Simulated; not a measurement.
# CuF: a trial structure relaxed

Where does CuF go from the start given, hexagonal BN type (P6_3/mmc, No. 194)?

Method: DFT PBE, scalar-relativistic, plane waves, PAW.

### 1 Starting point

The structure is hexagonal, space group P6_3/mmc (No. 194). Conventional cell: a = 2.685 Å, b = 2.685 Å, c = 7.142 Å, α = 90.00°, β = 90.00°, γ = 120.00°. Around Cu (site symmetry -6m2) lie 3 F at 1.55 Å. Around F (site symmetry -6m2) lie 3 Cu at 1.55 Å.

Coordinates:

```cif
data_structure
_symmetry_space_group_name_H-M 'P6_3/mmc'
_symmetry_Int_Tables_number 194
_cell_length_a 2.6848
_cell_length_b 2.6848
_cell_length_c 7.1422
_cell_angle_alpha 90.000
_cell_angle_beta 90.000
_cell_angle_gamma 120.000
_cell_volume 44.58
loop_
_atom_site_label
_atom_site_type_symbol
_atom_site_symmetry_multiplicity
_atom_site_Wyckoff_symbol
_atom_site_fract_x
_atom_site_fract_y
_atom_site_fract_z
_atom_site_occupancy
Cu1 Cu 2 c 0.33333 0.66667 0.25000 1
F1 F 2 d 0.33333 0.66667 0.75000 1
```

### 2 Probe: one point at the start

input.yaml reads:

```yaml
crystal:
  lattice:
    - [2.684798573, 0.0, 0.0]
    - [-1.3423992866, 2.3251037683, 0.0]
    - [0.0, 0.0, 7.1421883003]
  atoms:
    - { symbol: Cu, position: [0.3333333333, 0.6666666667, 0.25], spin: 1.0 }
    - { symbol: Cu, position: [0.6666666667, 0.3333333333, 0.75], spin: 1.0 }
    - { symbol: F, position: [0.3333333333, 0.6666666667, 0.75] }
    - { symbol: F, position: [0.6666666667, 0.3333333333, 0.25] }
basis:
  ecutwfc: 420
kpoints:
  mp_grid: { grid: [6, 6, 4] }
hamiltonian:
  xc: pbe
scf:
  occupations: { method: gaussian, width: 0.1 }
  lower_state_search: "off"
output:
  forces: true
  stress: true
  eigenvalues: true
  populations: true
magnetization:
  spin_polarized: true
```

On the command line:

```sh
> dft run input.yaml --threads 1 --pin off --max-ram 2560MiB --backend cpu --events-out ev --progress --plain --runs-dir out
```

The log of the run (excerpt; [...] marks lines left out):

```text
Warning: RAYON_NUM_THREADS=1 ignored (pool sized by the plan → 1); use --threads N
[...]
Pseudopotentials: kind: paw
Pseudopotential: Cu, paw, valence charge 19, recommended cutoff 420 eV (normal), Cu.paw
Pseudopotential: F, paw, valence charge 7, recommended cutoff 420 eV (normal), F.paw
Functional definition: PBE
[...]
Crystal: 4 atoms, lattice volume = 44.585 Å³
Basis set: ecut = 420 eV, 881 PW (Γ), exchange–correlation on 36×36×96 points (8 copies of the dense FFT grid, shifted against one another)
Bands: 33, of which v1, the nominal top of the filled ones, is band 26 counted from 1 (25 counted from 0)
Symmetry: 24 space group operations
Space group: P63/mmc (ITA 194), of the structure as read, at distance tolerance 3.5e-5 Å
Magnetic group: BNS 194.263 (UNI 1493), of the structure as read, at distance tolerance 3.5e-5 Å
k-points: 21 of 144
[...]
WARN: the starting moments were not kept: the SCF closed with an absolute magnetisation of 2.0e-5 μB, where they sum to 2 μB in size (2 sites). That is at most 0.1 of that sum. Measured as dr2_m measures the in/out step, that magnetisation stands 7.2e-11 eV from none, at or under the [...]
Free energy (F): -14851.590545 eV
[...]
E sigma→0 (E₀):  -14851.585518 eV
Entropy (-TS):   -0.010055 eV (-2.514 meV/atom)
Fermi energy:    13.192316 eV
[...]
--- Forces (eV/Å), atoms counted from 1 ---
  atom   1  Cu     0.00000000     0.00000000     0.00000000
  atom   2  Cu    -0.00000000    -0.00000000     0.00000000
  atom   3  F      0.00000000     0.00000000     0.00000000
  atom   4  F     -0.00000000    -0.00000000     0.00000000
[...]
--- Stress (GPa, compression-positive) ---
      245.343672      -0.000000       0.000000
       -0.000000     245.343672       0.000000
        0.000000       0.000000       1.365453
  P = ⅓ Tr σ = 164.0176 GPa (1640.176 kbar)
--- Band table (eV; the first three rows and the last of 42) ---
[...]
--- Löwdin populations: 4 sites ---
  site symbol       q [e]    m [muB]
     0     Cu     18.2280     0.0000
     1     Cu     18.2280     0.0000
     2      F      7.6052     0.0000
     3      F      7.6052     0.0000
  spilling = 0.006413 (of n_electrons = 52.000000)
```

Run time: 5.9 s. Hardware: 1 thread of Arm Neoverse V2, shared host; peak memory 0.31 GiB.

By site:

| atom | Löwdin electrons |
| --- | --- |
| Cu1 | 18.23 |
| Cu2 | 18.23 |
| F3 | 7.61 |
| F4 | 7.61 |

The Löwdin counts miss 0.33 of the 52 electrons, which the atomic orbitals do not span, so they are no charges.

From the probe: pressure 164.0 GPa, largest force 0.00 eV/Å, gap on this mesh none (metal). With stress or forces this large, a rough relaxation on a coarse mesh goes ahead of the careful one.

[end of part 1 of 3]
